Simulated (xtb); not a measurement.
# GFN2-xTB run of CH5OSSi (SMILES CO[SiH2][S])

Aim: a structure relaxation of CH5OSSi. 

The results are computed with xtb 6.7.1.

5 further runs of the same task are left out: 1 that didn't finish, 4 set aside as unsound or not needed.

## 1. The structure to begin with

CH5OSSi: 9 atoms, total charge 0, spin state doublet. SMILES: `CO[SiH2][S]`. Geometry: a rough force-field guess. This is one conformer, not always the lowest. The run starts from this shape.

Bond lengths: C1–O2 1.367 Å, O2–Si3 1.655 Å, Si3–S4 2.144 Å, C1–H5 1.130 Å, C1–H6 1.065 Å, C1–H7 1.108 Å, Si3–H8 1.541 Å, Si3–H9 1.419 Å. Some angles: C1–O2–Si3 116.8°, O2–Si3–S4 108.6°, O2–C1–H5 108.3°, O2–C1–H6 117.1°, O2–C1–H7 111.8°, O2–Si3–H8 108.5°, O2–Si3–H9 110.5°, S4–Si3–H8 105.8°, S4–Si3–H9 110.8°, H5–C1–H6 105.9°.

## 2. A structure relaxation at GFN2-xTB

File mol.sdf:

```

     RDKit          3D

  9  8  0  0  0  0  0  0  0  0999 V2000
   -0.8332    0.9046    0.4277 C   0  0  0  0  0  0  0  0  0  0  0  0
    0.4515    0.7353   -0.0071 O   0  0  0  0  0  0  0  0  0  0  0  0
    0.8652   -0.7756   -0.5407 Si  0  0  0  0  0  4  0  0  0  0  0  0
    1.2561   -2.0195    1.1613 S   0  0  0  0  0  1  0  0  0  0  0  0
   -0.9894    2.0003    0.6574 H   0  0  0  0  0  0  0  0  0  0  0  0
   -1.1207    0.3775    1.3077 H   0  0  0  0  0  0  0  0  0  0  0  0
   -1.5680    0.7287   -0.3822 H   0  0  0  0  0  0  0  0  0  0  0  0
    2.2006   -0.6750   -1.3033 H   0  0  0  0  0  0  0  0  0  0  0  0
   -0.1736   -1.3226   -1.3381 H   0  0  0  0  0  0  0  0  0  0  0  0
  2  1  1  0
  3  2  1  0
  4  3  1  0
  5  1  1  0
  6  1  1  0
  7  1  1  0
  8  3  1  0
  9  3  1  0
M  RAD  1   4   2
M  END
$$$$
```

Launch:

```console
$ xtb mol.sdf --opt --gfn 2 --uhf 1 --json > mol.out 2> xtb.err
```

Output:

```text
* xtb version 6.7.1
[...]
          :  # basis functions                  33          :
[...]
          :  # electrons                        25          :
[...]
          :  Hamiltonian                  GFN2-xTB          :
[...]
          :  net charge                          0          :
          :  unpaired electrons                  1          :
[...]
   *** convergence criteria satisfied after 16 iterations ***
[...]
   *** GEOMETRY OPTIMIZATION CONVERGED AFTER 13 ITERATIONS ***
[...]
   *** convergence criteria satisfied after 3 iterations ***
[...]
         ::                     SUMMARY                     ::
         :::::::::::::::::::::::::::::::::::::::::::::::::::::
         :: total energy             -13.762310740638 Eh    ::
         :: gradient norm              0.000535640747 Eh/a0 ::
         :: HOMO-LUMO gap              5.535173713174 eV    ::
         ::.................................................::
         :: SCC energy               -13.864120807801 Eh    ::
         :: -> isotropic ES            0.035105814407 Eh    ::
         :: -> anisotropic ES          0.000723937553 Eh    ::
         :: -> anisotropic XC          0.000785156751 Eh    ::
         :: -> dispersion             -0.005261281497 Eh    ::
         :: repulsion energy           0.101810067164 Eh    ::
         :: add. restraining           0.000000000000 Eh    ::
         :: total charge               0.000000000014 e     ::
         :::::::::::::::::::::::::::::::::::::::::::::::::::::
[...]
        13        1.4716           -0.3917860             -10.6610 (HOMO)
        14                         -0.1883721              -5.1259 (LUMO)
[...]
     #   Z          covCN         q      C6AA      α(0)
     1   6          3.673     0.044    20.068     6.420
     2   8          1.621    -0.350    19.918     6.024
     3  14          3.537     0.531    98.596    19.145
     4  16          0.876    -0.246   149.562    20.685
     5   1          0.924     0.057     2.232     2.336
     6   1          0.924     0.042     2.425     2.435
     7   1          0.924     0.040     2.452     2.449
     8   1          0.922    -0.058     4.281     3.236
     9   1          0.919    -0.060     4.346     3.261
[...]
     #   Z sym  total        # sym  WBO       # sym  WBO       # sym  WBO
 ---------------------------------------------------------------------------
     1   6      3.939 --     2      0.986     6      0.983     7      0.982
                             5      0.979
     2   8      2.298 --     3      1.187     1      0.986
     3  14      3.930 --     2      1.187     4      0.989     9      0.867
                             8      0.867
     4  16      1.121 --     3      0.989
     5   1      0.996 --     1      0.979
     6   1      0.998 --     1      0.983
     7   1      0.998 --     1      0.982
     8   1      0.983 --     3      0.867
     9   1      0.983 --     3      0.867
 ---------------------------------------------------------------------------
molecular dipole:
                 x           y           z       tot (Debye)
 q only:       -0.391       0.337      -0.475
   full:       -0.545       0.618      -0.693       2.736
molecular quadrupole (traceless):
[...]
          | TOTAL ENERGY              -13.762310740638 Eh   |
          | GRADIENT NORM               0.000535640747 Eh/α |
          | HOMO-LUMO GAP               5.535173713174 eV   |
           -------------------------------------------------
[...]
```

Standard error:

```text
normal termination of xtb
```

Wall time 0.07 s (1 thread of Arm Neoverse V2, shared host).

The path in brief:

```csv
step,energy from the first frame kept (eV)
0,0.0000
1,-0.2174
2,-0.2804
3,-0.3014
4,-0.3152
5,-0.3254
6,-0.3298
7,-0.3317
8,-0.3327
9,-0.3333
10,-0.3337
11,-0.3340
12,-0.3341
```

After the run. Bond lengths: C1–O2 1.398 Å, O2–Si3 1.613 Å, Si3–S4 2.135 Å, C1–H5 1.091 Å, C1–H6 1.093 Å, C1–H7 1.092 Å, Si3–H8 1.447 Å, Si3–H9 1.459 Å. Some angles: C1–O2–Si3 131.3°, O2–Si3–S4 111.1°, O2–C1–H5 107.8°, O2–C1–H6 110.9°, O2–C1–H7 110.6°, O2–Si3–H8 100.6°, O2–Si3–H9 113.4°, S4–Si3–H8 109.9°, S4–Si3–H9 104.6°, H5–C1–H6 109.3°.

## 3. Outcome

Level: GFN2-xTB.

| quantity | value |
| --- | --- |
| total energy at the end | -13.76231 Eh |
| dipole moment | 2.74 D |
| HOMO energy (partly filled) | -10.66 eV |
| LUMO energy | -5.13 eV |
| dispersion energy | -13.81 kJ/mol |
| mean polarisability (D4 model) | 66.0 bohr³ |

At the final geometry: Bond lengths: C1–O2 1.398 Å, O2–Si3 1.613 Å, Si3–S4 2.135 Å, C1–H5 1.091 Å, C1–H6 1.093 Å, C1–H7 1.092 Å, Si3–H8 1.447 Å, Si3–H9 1.459 Å. Some angles: C1–O2–Si3 131.3°, O2–Si3–S4 111.1°, O2–C1–H5 107.8°, O2–C1–H6 110.9°, O2–C1–H7 110.6°, O2–Si3–H8 100.6°, O2–Si3–H9 113.4°, S4–Si3–H8 109.9°, S4–Si3–H9 104.6°, H5–C1–H6 109.3°. The optimisation took 13 steps and changed the energy by -0.334 eV. Mulliken charges run from -0.35 on O2 to +0.53 on Si3.
